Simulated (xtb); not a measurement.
# CH5BInN (SMILES [InH2][B]1CN1): GFN1-xTB

Aim: the vertical singlet–triplet gap of CH5BInN at GFN1-xTB, from 2 runs. 

The results are computed with xtb 6.7.1.

17 further runs of the same task are left out: 17 set aside as unsound or not needed.

## (1) Starting point

CH5BInN: 9 atoms, total charge 0, spin state singlet. SMILES: `[InH2][B]1CN1`. The shape comes from GFN2-xTB, which is rough for such elements, and wasn't checked as a minimum.

Bond lengths: In1–B2 2.241 Å, B2–C3 1.564 Å, B2–N4 1.345 Å, C3–N4 1.458 Å, In1–H5 1.752 Å, In1–H6 1.757 Å, C3–H7 1.088 Å, C3–H8 1.088 Å, N4–H9 1.001 Å. Some angles: In1–B2–C3 158.5°, In1–B2–N4 141.9°, C3–B2–N4 59.6°, B2–C3–N4 52.7°, B2–N4–C3 67.7°, B2–In1–H5 125.7°, B2–In1–H6 124.5°, B2–C3–H7 122.9°, B2–C3–H8 122.6°, N4–C3–H7 115.8°.

## (2) Energy and forces at GFN1-xTB

Input file coord:

```
$coord
     -1.842766430429      3.050036862407     -1.989673739357  in
      0.091765100612     -0.111815094794      0.058052386549  b
      1.908510002305     -2.403240301732      0.492878367825  c
      0.169848584081     -1.283124038621      2.313232646416  n
     -2.385193417241      3.193467075266     -5.252134715434  h
     -3.083617295642      5.757976604473     -0.522282506324  h
      1.457923705149     -4.314868352142     -0.115348882647  h
      3.909767762806     -2.169405591070      0.903572546490  h
     -0.226200217118     -1.719027163788      4.111703896483  h
$end
```

On the command line:

```console
xtb coord --gfn 1 --grad > run.log 2> xtb.err
```

Log:

```text
* xtb version 6.7.1
[...]
          :  # basis functions                  32          :
[...]
          :  # electrons                        20          :
[...]
          :  Hamiltonian                  GFN1-xTB          :
[...]
          :  net charge                          0          :
          :  unpaired electrons                  0          :
[...]
   *** convergence criteria satisfied after 10 iterations ***
[...]
         ::                     SUMMARY                     ::
         :::::::::::::::::::::::::::::::::::::::::::::::::::::
         :: total energy             -10.898366497036 Eh    ::
         :: gradient norm              0.038127091613 Eh/a0 ::
         :: HOMO-LUMO gap              4.575490534396 eV    ::
         ::.................................................::
         :: SCC energy               -11.029187613326 Eh    ::
         :: -> electrostatic           0.016908033686 Eh    ::
         :: repulsion energy           0.133093760493 Eh    ::
         :: dispersion energy         -0.002272644204 Eh    ::
         :: halogen bond corr.         0.000000000000 Eh    ::
         :: add. restraining           0.000000000000 Eh    ::
         :: total charge              -0.000000000000 e     ::
         :::::::::::::::::::::::::::::::::::::::::::::::::::::
[...]
        10        2.0000           -0.3896717             -10.6035 (HOMO)
        11                         -0.2215256              -6.0280 (LUMO)
[...]
     #   Z sym  total        # sym  WBO       # sym  WBO       # sym  WBO
 ---------------------------------------------------------------------------
     1  49 in   2.271 --     5 h    0.756     6 h    0.754     2 b    0.744
     2   5 b    3.355 --     4 n    1.461     3 c    0.889     1 in   0.744
                             5 h    0.117     6 h    0.113
     3   6 c    3.843 --     7 h    0.984     8 h    0.984     4 n    0.918
                             2 b    0.889
     4   7 n    3.351 --     2 b    1.461     3 c    0.918     9 h    0.915
     5   1 h    0.990 --     1 in   0.756     2 b    0.117
     6   1 h    0.991 --     1 in   0.754     2 b    0.113
     7   1 h    1.013 --     3 c    0.984
     8   1 h    1.013 --     3 c    0.984
     9   1 h    0.957 --     4 n    0.915
 ---------------------------------------------------------------------------
[...]
          | TOTAL ENERGY              -10.898366497036 Eh   |
          | GRADIENT NORM               0.038127091613 Eh/α |
          | HOMO-LUMO GAP               4.575490534396 eV   |
           -------------------------------------------------
[...]
```

Standard error:

```text
normal termination of xtb
```

Run time: 0.038 s. Hardware: 1 thread of Intel Xeon Platinum 8488C (Sapphire Rapids), shared host.

## (3) The triplet at the same level

Input file struc.tmol:

```
$coord
     -1.842766430429      3.050036862407     -1.989673739357  in
      0.091765100612     -0.111815094794      0.058052386549  b
      1.908510002305     -2.403240301732      0.492878367825  c
      0.169848584081     -1.283124038621      2.313232646416  n
     -2.385193417241      3.193467075266     -5.252134715434  h
     -3.083617295642      5.757976604473     -0.522282506324  h
      1.457923705149     -4.314868352142     -0.115348882647  h
      3.909767762806     -2.169405591070      0.903572546490  h
     -0.226200217118     -1.719027163788      4.111703896483  h
$end
```

On the command line:

```console
xtb struc.tmol -u 2 --grad --gfn 1 --json > xtb.out 2> xtb.err
```

Log:

```text
* xtb version 6.7.1
[...]
          :  # basis functions                  32          :
[...]
          :  # electrons                        20          :
[...]
          :  Hamiltonian                  GFN1-xTB          :
[...]
          :  net charge                          0          :
          :  unpaired electrons                  2          :
[...]
   *** convergence criteria satisfied after 16 iterations ***
[...]
         ::                     SUMMARY                     ::
         :::::::::::::::::::::::::::::::::::::::::::::::::::::
         :: total energy             -10.722308829846 Eh    ::
         :: gradient norm              0.135892802289 Eh/a0 ::
         :: HOMO-LUMO gap              1.252418319132 eV    ::
         ::.................................................::
         :: SCC energy               -10.853129946136 Eh    ::
         :: -> electrostatic           0.016960975765 Eh    ::
         :: repulsion energy           0.133093760493 Eh    ::
         :: dispersion energy         -0.002272644204 Eh    ::
         :: halogen bond corr.         0.000000000000 Eh    ::
         :: add. restraining           0.000000000000 Eh    ::
         :: total charge               0.000000000000 e     ::
         :::::::::::::::::::::::::::::::::::::::::::::::::::::
[...]
        11        1.0000           -0.2082752              -5.6675 (HOMO)
        12                         -0.1622497              -4.4150 (LUMO)
[...]
     #   Z sym  total        # sym  WBO       # sym  WBO       # sym  WBO
 ---------------------------------------------------------------------------
     1  49 in   2.430 --     2 b    0.899     6 h    0.710     5 h    0.710
     2   5 b    3.112 --     4 n    1.178     1 in   0.899     3 c    0.840
     3   6 c    3.817 --     7 h    0.980     8 h    0.980     4 n    0.889
                             2 b    0.840
     4   7 n    3.071 --     2 b    1.178     9 h    0.915     3 c    0.889
     5   1 h    0.979 --     1 in   0.710     6 h    0.160
     6   1 h    0.978 --     1 in   0.710     5 h    0.160
     7   1 h    1.014 --     3 c    0.980
     8   1 h    1.013 --     3 c    0.980
     9   1 h    0.954 --     4 n    0.915
 ---------------------------------------------------------------------------
[...]
          | TOTAL ENERGY              -10.722308829846 Eh   |
          | GRADIENT NORM               0.135892802289 Eh/α |
          | HOMO-LUMO GAP               1.252418319132 eV   |
           -------------------------------------------------
[...]
```

Standard error:

```text
normal termination of xtb
```

Wall time 0.043 s (1 thread of Intel Xeon Platinum 8488C (Sapphire Rapids), shared host).

## (4) Results

At GFN1-xTB:

| quantity | value |
| --- | --- |
| singlet: total energy | -10.89837 Eh |
| singlet: dipole moment | 2.32 D |
| singlet: HOMO energy | -10.60 eV |
| singlet: LUMO energy | -6.03 eV |
| singlet: HOMO–LUMO gap | 4.58 eV |
| singlet: dispersion energy | -5.97 kJ/mol |
| singlet: largest force on an atom | 1.395 eV/Å |
| triplet: total energy | -10.72231 Eh |
| triplet: dipole moment | 1.36 D |
| triplet: HOMO energy (partly filled) | -5.67 eV |
| triplet: LUMO energy | -4.42 eV |
| triplet: dispersion energy | -5.97 kJ/mol |
| triplet: largest force on an atom | 5.035 eV/Å |
| vertical energy of the triplet above the singlet | 4.791 eV |

In words: The method runs without spin polarisation, so open shells lack the exchange term that lowers high spin: such gaps come out too high and can have the wrong sign. The largest force (singlet) is 1.40 eV/Å: the shape isn't a stationary point for this species at this level. At this shape the triplet lies 4.79 eV (462 kJ/mol) above the singlet. Mulliken charges (triplet) run from -0.41 on N4 to +0.23 on In1.
